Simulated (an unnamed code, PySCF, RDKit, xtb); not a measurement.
# Isomers of C2H4BFN−, a sample narrowed down, part 2 of 2

Which of a sample of isomers of C2H4BFN− (charge -1) is the most stable in the gas at 298.15 K, and what are its properties? The sample is small against all isomers, and the most stable one of this formula need not be in it. One structure proposed beforehand is put among the starts (marked given), to see whether the search confirms or beats it.

xtb, the unnamed code and PySCF; isolated molecules. Earlier steps stand in the parts before.

### Step 10. c991a at MP2/def2-TZVPPD

Contents of input.yaml:

```yaml
crystal:
  periodic: [false, false, false]
  atoms:
    - {symbol: C, position_ang: [0.171101, 0.161568, 1.708987]}
    - {symbol: C, position_ang: [-0.483958, -1.087529, 1.916077]}
    - {symbol: B, position_ang: [0.198277, -2.268923, 2.474722]}
    - {symbol: F, position_ang: [-0.455279, -3.487443, 2.672681]}
    - {symbol: "N", position_ang: [-0.272302, 1.298421, 1.230740]}
    - {symbol: H, position_ang: [-1.265378, 1.173248, 0.993002]}
    - {symbol: H, position_ang: [1.240534, 0.174209, 2.003115]}
    - {symbol: H, position_ang: [-1.549604, -1.122940, 1.630100]}
    - {symbol: H, position_ang: [1.376209, -2.298163, 2.812078]}
basis:
  gaussian:
    orbitals: def2-TZVPPD.json
total_charge: -1
correlation:
  method: mp2
  frozen_orbitals: {B: 1, C: 1, F: 1, "N": 1, H: 0}
```

The basis set def2-TZVPPD is read from a file made from the Basis Set Exchange's data (not shown).

On the command line:

```console
dft run input.yaml --threads 2 --pin off --max-ram 4350MiB --events-out events.jsonl --progress --plain --runs-dir runs
```

Log:

```text
Warning: RAYON_NUM_THREADS=2 ignored (pool sized by the plan → 2); use --threads N
Functional definition: HF
  name "HF"
  exchange = exact_x
  correlation = 0
1539 factors; integrals over basis functions are off by at most 9.9e-4 eV
mean field evaluation 1: about -6984.7408 eV, gradient 3.1e1 eV
mean field evaluation 2: about -6984.8704 eV, gradient 3.1e1 eV
mean field evaluation 4: about -6987.6320 eV, gradient 4.7e0 eV
mean field evaluation 8: about -6987.7085 eV, gradient 3.7e-1 eV
mean field evaluation 16: about -6987.7099 eV, gradient 2.1e-6 eV
mean field -6987.70989404 eV, -256.7936021661 hartree, gradient 2.1e-6 eV, S^2 0.000000; 0 other end points of the search recorded, 0 dependent functions left out
5 core orbitals not correlated: weight in the atoms' cores, before any rotation towards them, 1.000 or more for the frozen orbitals, at most 0.000 for the correlated occupied ones
reference -6987.70989404 eV, -256.7936021661 hartree; 14, 14 occupied and 237, 237 virtual orbitals, 1539 factors
second order -24.47770209 eV of doubles, -0.00000000 eV of singles
Total energy: -7012.18759613 eV, -257.6931411264 hartree
```

Wall time 15 s (2 threads of AMD EPYC (Zen 3), shared host); peak memory 0.68 GiB.

### Step 11. c738a at CCSD(T)/def2-SVPD

Contents of input.yaml:

```yaml
crystal:
  periodic: [false, false, false]
  atoms:
    - {symbol: C, position_ang: [-1.419635, -1.241022, 2.142845]}
    - {symbol: C, position_ang: [-0.374511, -1.949878, 1.479346]}
    - {symbol: B, position_ang: [0.577489, -1.362891, 0.515096]}
    - {symbol: F, position_ang: [0.543139, -0.015373, 0.149837]}
    - {symbol: N, position_ang: [-2.315257, -1.650144, 3.008027]}
    - {symbol: H, position_ang: [-2.158317, -2.654180, 3.170084]}
    - {symbol: H, position_ang: [-1.487989, -0.165550, 1.886367]}
    - {symbol: H, position_ang: [-0.297570, -3.021272, 1.727865]}
    - {symbol: H, position_ang: [1.474719, -1.979101, -0.051815]}
basis:
  gaussian:
    orbitals: def2-SVPD
total_charge: -1
correlation:
  method: ccsd_t
  frozen_orbitals: {B: 1, C: 1, F: 1, "N": 1, H: 0}
```

On the command line:

```console
dft run input.yaml --threads 2 --pin off --max-ram 4350MiB --events-out events.jsonl --progress --plain --runs-dir runs
```

Log, shortened:

```text
Warning: RAYON_NUM_THREADS=2 ignored (pool sized by the plan → 2); use --threads N
[... 2 set-up lines as earlier in the session ...]
[...]
1335 factors; integrals over basis functions are off by at most 1.2e-3 eV
[...]
mean field -6979.69965158 eV, -256.4992311853 hartree, gradient 5.6e-6 eV, S^2 0.000000; 0 other end points of the search recorded, 0 dependent functions left out
5 core orbitals not correlated: weight in the atoms' cores, before any rotation towards them, 1.000 or more for the frozen orbitals, at most 0.000 for the correlated occupied ones
reference -6979.69965158 eV, -256.4992311853 hartree; 14, 14 occupied and 116, 116 virtual orbitals, 1335 factors
second order -20.35032085 eV of doubles, -0.00000000 eV of singles
cycle   1  -20.49792724 eV  change   -1.5e-1 eV  update   1.2e-1
[...]
cycle  11  -21.18476410 eV  change    2.7e-5 eV  update   1.6e-5
perturbative correction -0.80305766 eV, -0.0295118247 hartree
Total energy: -7001.68747334 eV, -257.3072687311 hartree
```

It took 51 s on 2 threads of AMD EPYC (Zen 3), shared host; peak memory 0.98 GiB.

### Step 12. Free energies and the winner

Energies in kcal/mol from c849b; G adds the thermal terms to the CCSD(T)/def2-SVPD + MP2/def2-TZVPPD - MP2/def2-SVPD energy. The columns left of the relaxed level are at the tight-binding geometries.

| label | SMILES | spin | GFN2-xTB | HF/STO-3G | r2SCAN-D4/def2-SVPD | r2SCAN-D4/def2-SVPD, relaxed | HF/def2-SVPD | MP2/def2-SVPD | CCSD(T)/def2-SVPD + MP2/def2-TZVPPD - MP2/def2-SVPD | G | share at equilibrium | T1 |
| --- | --- | --- | --- | --- | --- | --- | --- | --- | --- | --- | --- | --- |
| c849b | C=C=N[BH2-]F | singlet | 0.0 | 0.0 | 0.0 | 0.0 | 0.0 | 0.0 | 0.0 | 0.0 | 77.6 % | 0.015 |
| c991a | N=C/C=[BH-]/F | singlet | 10.5 | 7.3 | -3.9 | -2.9 | -2.4 | -0.2 | -2.7 | 0.8 | 19.3 % | 0.016 |
| c738a | N=C/C=[BH-]\F | singlet | 11.4 | 7.5 | -3.0 | -1.9 | -1.4 | 0.8 | -1.6 | 1.9 | 3.0 % | 0.017 |
| c738b | N=C/C=[BH-]\F | singlet | 13.6 | 9.5 | -0.5 | 0.5 | 1.6 | 2.9 | 0.7 | 4.3 | 0.1 % | 0.017 |

Lowest found: c849b, `C=C=N[BH2-]F`, a singlet. Bond lengths: C1–C2 1.347 Å, B3–F4 1.445 Å, C2–N5 1.196 Å, B3–N5 1.539 Å, C1–H6 1.091 Å, C1–H7 1.091 Å, B3–H8 1.242 Å, B3–H9 1.242 Å. Some angles: C1–C2–N5 177.3°, F4–B3–N5 109.3°, C2–N5–B3 147.1°, C2–C1–H6 120.4°, C2–C1–H7 120.4°, F4–B3–H8 110.0°, F4–B3–H9 110.0°, N5–B3–H8 108.0°, N5–B3–H9 108.0°, H6–C1–H7 119.2°.

```xyz
9

C     0.4931   -3.3262    0.6598
C     1.1521   -2.1510    0.6722
B     2.4414    0.0279   -0.0189
F     2.9065    1.0166    0.9260
N     1.7321   -1.1074    0.7399
H     1.0427   -4.2678    0.7093
H    -0.5931   -3.3488    0.5550
H     3.4057   -0.4615   -0.6292
H     1.6218    0.5397   -0.7988
```

### Step 13. Density, orbitals and dipole (PBE0/def2-TZVPD)

Contents of input.yaml:

```yaml
basis:
  gaussian: {orbitals: def2-TZVPD}
crystal:
  periodic: [false, false, false]
  atoms:
    - {symbol: C, position_ang: [0.493081, -3.326193, 0.659774]}
    - {symbol: C, position_ang: [1.152137, -2.151008, 0.672177]}
    - {symbol: B, position_ang: [2.441407, 0.027943, -0.018936]}
    - {symbol: F, position_ang: [2.906479, 1.016552, 0.926039]}
    - {symbol: N, position_ang: [1.732086, -1.107358, 0.739882]}
    - {symbol: H, position_ang: [1.042744, -4.267835, 0.709318]}
    - {symbol: H, position_ang: [-0.593099, -3.348803, 0.554994]}
    - {symbol: H, position_ang: [3.405661, -0.461484, -0.629193]}
    - {symbol: H, position_ang: [1.621838, 0.539729, -0.798752]}
output: {forces: true, orbitals: {seedname: orbitals}}
hamiltonian: {xc: {name: PBE0}}
total_charge: -1
```

On the command line:

```console
dft run input.yaml --threads 2 --pin off --max-ram 4350MiB --events-out events.jsonl --progress --plain --runs-dir runs
```

Log, shortened:

```text
Warning: RAYON_NUM_THREADS=2 ignored (pool sized by the plan → 2); use --threads N
Functional definition: PBE0
  name "PBE0"
[...]
1093 factors; their error is unknown
[...]
mean field -7019.19689405 eV, -257.9507280739 hartree, gradient 1.8e-5 eV, S^2 0.000000; 0 other end points of the search recorded, 0 dependent functions left out
[...]
reference -7019.19694102 eV, -257.9507298000 hartree; 19, 19 occupied and 205, 205 virtual orbitals, 1093 factors
Total energy: -7019.19694102 eV, -257.9507298000 hartree
Atom 0 at     0.493081    -3.326193     0.659774 Å, force     0.058903     0.102491    -0.014370 eV/Å
Atom 1 at     1.152137    -2.151008     0.672177 Å, force     0.388536     0.696380     0.030202 eV/Å
Atom 2 at     2.441407     0.027943    -0.018936 Å, force     0.152155     0.274308     0.019439 eV/Å
Atom 3 at     2.906479     1.016552     0.926039 Å, force    -0.131436    -0.277095    -0.253668 eV/Å
Atom 4 at     1.732086    -1.107358     0.739882 Å, force    -0.617650    -1.104442    -0.031326 eV/Å
Atom 5 at     1.042744    -4.267835     0.709318 Å, force    -0.158087     0.304491    -0.011706 eV/Å
Atom 6 at    -0.593099    -3.348803     0.554994 Å, force     0.340652     0.024331     0.035286 eV/Å
Atom 7 at     3.405661    -0.461484    -0.629193 Å, force    -0.149689     0.064346     0.100426 eV/Å
Atom 8 at     1.621838     0.539729    -0.798752 Å, force     0.116616    -0.084811     0.125718 eV/Å
Dipole moment:    -0.280811    -0.475477     0.145229 e Å
```

It took 14 s on 2 threads of AMD EPYC (Zen 3), shared host; peak memory 0.49 GiB.

### Step 14. Electronic excitations (TD-PBE0/def2-SVPD)

An in-house driver calls PySCF's response routines at TD-PBE0/def2-SVPD; it has no typed input.

Log:

```text
coarse grid: 7888 points
cycle   1  E = -257.5501945495  dE =  3.171e-01  |g| = 5.986e-01  |ddm| = 4.844e+00
cycle   2  E = -257.4618704956  dE =  8.832e-02  |g| = 9.554e-01  |ddm| = 2.037e+00
cycle   3  E = -257.6326919282  dE = -1.708e-01  |g| = 1.496e-01  |ddm| = 1.267e+00
cycle   4  E = -257.6371812201  dE = -4.489e-03  |g| = 6.384e-02  |ddm| = 2.842e-01
cycle   5  E = -257.6380674048  dE = -8.862e-04  |g| = 2.156e-02  |ddm| = 1.159e-01
cycle   6  E = -257.6381712874  dE = -1.039e-04  |g| = 2.929e-03  |ddm| = 3.050e-02
cycle   7  E = -257.6381733733  dE = -2.086e-06  |g| = 1.180e-03  |ddm| = 5.235e-03
final grid: 77712 points
cycle   8  E = -257.6697917435  dE = -2.442e-05  |g| = 4.671e-03  |ddm| = 5.609e-02
cycle   9  E = -257.6697906496  dE =  1.094e-06  |g| = 5.242e-03  |ddm| = 1.607e-02
cycle  10  E = -257.6697973912  dE = -6.742e-06  |g| = 7.439e-04  |ddm| = 7.659e-03
cycle  11  E = -257.6697975001  dE = -1.089e-07  |g| = 2.847e-04  |ddm| = 1.510e-03
cycle  12  E = -257.6697975154  dE = -1.538e-08  |g| = 1.156e-04  |ddm| = 4.812e-04
cycle  13  E = -257.6697975191  dE = -3.627e-09  |g| = 2.258e-05  |ddm| = 2.083e-04
cycle  14  E = -257.6697975192  dE = -1.270e-10  |g| = 4.624e-06  |ddm| = 4.441e-05
converged SCF energy = -257.6697975192

Static polarisability (au): isotropic 64.758, principal 48.367 49.189 96.719

Singlet excitations
state   eV       nm        f      main configurations
  1   4.1892    296.0   0.00014   H->L+1 0.99
  2   4.5188    274.4   0.03406   H->L 0.97
  3   5.5181    224.7   0.08113   H->L+2 0.91
  4   5.8872    210.6   0.01496   H-1->L 0.90, H-1->L+2 0.09
  5   6.1079    203.0   0.02038   H-1->L+1 0.53, H->L+3 0.41
  6   6.2563    198.2   0.16424   H->L+3 0.53, H-1->L+1 0.35
  7   6.4516    192.2   0.00642   H-1->L+2 0.88, H-1->L 0.08
  8   6.8402    181.3   0.39391   H->L+4 0.78, H-3->L+1 0.09

Triplet excitations (Tamm-Dancoff, eV): 3.8506 4.2957 4.7909
```

The roots found:

| excited state | energy (eV) | strength |
| --- | --- | --- |
| 1 | 4.189 | 0.0001 |
| 2 | 4.519 | 0.0341 |
| 3 | 5.518 | 0.0811 |
| 4 | 5.887 | 0.0150 |
| 5 | 6.108 | 0.0204 |
| 6 | 6.256 | 0.1642 |
| 7 | 6.452 | 0.0064 |
| 8 | 6.840 | 0.3939 |

### Step 15. NMR shieldings (GIAO PBE0/pcSseg-1)

An in-house driver calls PySCF's response routines at GIAO PBE0/pcSseg-1; it has no typed input.

Log:

```text
coarse grid: 7888 points
cycle   1  E = -257.6968796901  dE =  3.571e-01  |g| = 6.378e-01  |ddm| = 2.611e+00
cycle   2  E = -257.6277567798  dE =  6.912e-02  |g| = 9.485e-01  |ddm| = 1.725e+00
cycle   3  E = -257.7810784227  dE = -1.533e-01  |g| = 1.662e-01  |ddm| = 1.006e+00
cycle   4  E = -257.7864232922  dE = -5.345e-03  |g| = 6.507e-02  |ddm| = 1.353e-01
cycle   5  E = -257.7873355921  dE = -9.123e-04  |g| = 1.975e-02  |ddm| = 5.966e-02
cycle   6  E = -257.7874213716  dE = -8.578e-05  |g| = 2.347e-03  |ddm| = 1.864e-02
cycle   7  E = -257.7874227772  dE = -1.406e-06  |g| = 9.159e-04  |ddm| = 2.942e-03
final grid: 77712 points
cycle   8  E = -257.8190244751  dE = -2.753e-05  |g| = 4.760e-03  |ddm| = 1.884e-02
cycle   9  E = -257.8190245224  dE = -4.726e-08  |g| = 4.843e-03  |ddm| = 8.980e-03
cycle  10  E = -257.8190302417  dE = -5.719e-06  |g| = 5.537e-04  |ddm| = 4.173e-03
cycle  11  E = -257.8190302970  dE = -5.530e-08  |g| = 2.488e-04  |ddm| = 4.747e-04
cycle  12  E = -257.8190303074  dE = -1.038e-08  |g| = 1.103e-04  |ddm| = 2.062e-04
cycle  13  E = -257.8190303104  dE = -3.039e-09  |g| = 2.699e-05  |ddm| = 1.126e-04
cycle  14  E = -257.8190303106  dE = -1.732e-10  |g| = 4.335e-06  |ddm| = 2.504e-05
converged SCF energy = -257.8190303106

GIAO shielding tensors (ppm)
atom      isotropic    diamagn.    paramagn.     s11        s22        s33       span
  0 C      181.345     256.619     -75.274    157.010    174.239    212.787     55.778
  1 C       28.984     262.673    -233.689    -58.246    -38.692    183.890    242.137
  2 B      108.095     184.835     -76.740     94.558     98.980    130.746     36.188
  3 F      410.000     469.594     -59.594    361.526    378.510    489.965    128.439
  4 N       25.826     334.219    -308.393   -109.170     92.610     94.036    203.205
  5 H       30.569      27.634       2.935     26.262     29.961     35.483      9.221
  6 H       30.569      33.523      -2.954     26.262     29.961     35.483      9.221
  7 H       27.714      28.285      -0.571     24.868     28.773     29.501      4.633
  8 H       27.714      31.823      -4.109     24.867     28.774     29.500      4.633
```

Isotropic shieldings (absolute, not shifts):

| atoms | shielding (ppm) |
| --- | --- |
| C1 | 181.3 |
| C2 | 29.0 |
| B3 | 108.1 |
| F4 | 410.0 |
| N5 | 25.8 |
| H6 | 30.57 |
| H7 | 30.57 |
| H8 | 27.71 |
| H9 | 27.71 |

### Step 16. One electron fewer at the same geometry (PBE0/def2-TZVPD)

Contents of input.yaml:

```yaml
basis:
  gaussian: {orbitals: def2-TZVPD}
crystal:
  periodic: [false, false, false]
  atoms:
    - symbol: C
      position_ang: [0.493081, -3.326193, 0.659774]
    - symbol: C
      position_ang: [1.152137, -2.151008, 0.672177]
    - symbol: B
      position_ang: [2.441407, 0.027943, -0.018936]
    - symbol: F
      position_ang: [2.906479, 1.016552, 0.926039]
    - symbol: N
      position_ang: [1.732086, -1.107358, 0.739882]
    - symbol: H
      position_ang: [1.042744, -4.267835, 0.709318]
    - symbol: H
      position_ang: [-0.593099, -3.348803, 0.554994]
    - symbol: H
      position_ang: [3.405661, -0.461484, -0.629193]
    - symbol: H
      position_ang: [1.621838, 0.539729, -0.798752]
magnetization: {spin_polarized: true, initial_magnetization: 1}
hamiltonian: {xc: pbe0}
```

On the command line:

```console
dft run input.yaml --threads 2 --pin off --max-ram 4350MiB --events-out events.jsonl --progress --plain --runs-dir runs
```

Log:

```text
Warning: RAYON_NUM_THREADS=2 ignored (pool sized by the plan → 2); use --threads N
[... 2 set-up lines as earlier in the session ...]
  parameter a = 0.25
  parameter kappa = 0.804
  parameter beta = 0.06672455060314922
  exchange = (1 - a)*pbe_x(kappa = kappa, mu = beta*pi^2/3) + a*exact_x
  correlation = pbe_c(beta = beta)
1093 factors; their error is unknown
mean field evaluation 1: about -7010.9219 eV, gradient 3.4e1 eV
mean field evaluation 2: about -6992.6806 eV, gradient 7.1e1 eV
mean field evaluation 4: about -7015.7484 eV, gradient 3.6e0 eV
mean field evaluation 8: about -7015.8432 eV, gradient 2.1e-1 eV
mean field evaluation 16: about -7015.8532 eV, gradient 4.0e-3 eV
mean field evaluation 32: about -7014.9293 eV, gradient 8.1e0 eV
mean field -7015.85323666 eV, -257.8278509313 hartree, gradient 3.3e-5 eV, S^2 0.776582; 2 other end points of the search recorded, 0 dependent functions left out
reference -7015.85327754 eV, -257.8278524333 hartree; 19, 18 occupied and 205, 206 virtual orbitals, 1093 factors
Total energy: -7015.85327754 eV, -257.8278524333 hartree
```

Wall time 27 s (2 threads of AMD EPYC (Zen 3), shared host); peak memory 0.58 GiB.

Difference from the parent: 3.34 eV.

### Step 17. The triplet at the same geometry (PBE0/def2-TZVPD)

Contents of input.yaml:

```yaml
crystal:
  periodic: [false, false, false]
  atoms:
    - {symbol: C, position_ang: [0.493081, -3.326193, 0.659774]}
    - {symbol: C, position_ang: [1.152137, -2.151008, 0.672177]}
    - {symbol: B, position_ang: [2.441407, 0.027943, -0.018936]}
    - {symbol: F, position_ang: [2.906479, 1.016552, 0.926039]}
    - {symbol: "N", position_ang: [1.732086, -1.107358, 0.739882]}
    - {symbol: H, position_ang: [1.042744, -4.267835, 0.709318]}
    - {symbol: H, position_ang: [-0.593099, -3.348803, 0.554994]}
    - {symbol: H, position_ang: [3.405661, -0.461484, -0.629193]}
    - {symbol: H, position_ang: [1.621838, 0.539729, -0.798752]}
basis:
  gaussian: {orbitals: def2-TZVPD}
magnetization: {spin_polarized: true, initial_magnetization: 2}
total_charge: -1
hamiltonian: {xc: {name: PBE0}}
```

On the command line:

```console
dft run input.yaml --threads 2 --pin off --max-ram 4350MiB --events-out events.jsonl --progress --plain --runs-dir runs
```

Log, shortened:

```text
Warning: RAYON_NUM_THREADS=2 ignored (pool sized by the plan → 2); use --threads N
[... 2 set-up lines as earlier in the session ...]
[...]
1093 factors; their error is unknown
[...]
a density is far from that of the atoms, so the factors are made again for it
1527 factors; integrals over basis functions are off by at most 1.0e-3 eV
[...]
mean field -7015.52347888 eV, -257.8157325563 hartree, gradient 4.2e-6 eV, S^2 2.022426; 0 other end points of the search recorded, 0 dependent functions left out
reference -7015.52352480 eV, -257.8157342438 hartree; 20, 18 occupied and 204, 206 virtual orbitals, 1527 factors
Total energy: -7015.52352480 eV, -257.8157342438 hartree
```

It took 3 min on 2 threads of AMD EPYC (Zen 3), shared host; peak memory 0.81 GiB.

It lies 3.67 eV above the singlet.

### Step 18. Results

The summary covers parts 1 to 2.

| quantity | value |
| --- | --- |
| lowest structure found | C=C=N[BH2-]F, singlet |
| next finalist | N=C/C=[BH-]/F, singlet, 0.8 kcal/mol higher in G |
| share at equilibrium, among the finalists | 77.6 % |
| funnel | 60 starts, 53 minima at GFN2-xTB, 14 screening runs, 5 relaxed, 4 ranked |
| HOMO energy (PBE0/def2-TZVPD) | -1.38 eV |
| LUMO energy (PBE0/def2-TZVPD) | 3.67 eV |
| HOMO–LUMO gap (to an unbound level, set by the basis) (PBE0/def2-TZVPD) | 5.05 eV |
| lowest excitation (TD-PBE0/def2-SVPD) | 4.19 eV (f = 0.000) |
| strongest of the states computed, same level | 6.84 eV (f = 0.394) |
| lowest triplet excitation, same level, Tamm-Dancoff | 3.85 eV |
| vertical detachment energy | 3.34 eV |
| vertical triplet less singlet | +3.67 eV |

In words: The search ends on `C=C=N[BH2-]F`. Its margin of 0.8 kcal/mol is inside the likely error of CCSD(T)/def2-SVPD + MP2/def2-TZVPPD - MP2/def2-SVPD with harmonic terms (about 1.5 kcal/mol), so the order of the first two is not settled. The thermal terms turn the order: in electronic energy alone `N=C/C=[BH-]/F` is lowest. They come from GFN2-xTB, so the order rests on a rough term. GFN2-xTB and HF/STO-3G already put its bonding pattern lowest among the structures in one piece; r2SCAN-D4/def2-SVPD, r2SCAN-D4/def2-SVPD, relaxed, HF/def2-SVPD and MP2/def2-SVPD favour the singlet N=C/C=[BH-]/F. 3 minima inside the window were never screened. The search beats the structure proposed beforehand. In an anion, excitations above the detachment energy lie in the continuum and hang on the basis, so they needn't be bound states. The search is not exhaustive (a finite list of starts, one conformer a finalist), so a lower isomer can't be ruled out. Only 40 drawn patterns were tried, so whole families of isomers are missing, and the result ranks this sample alone.
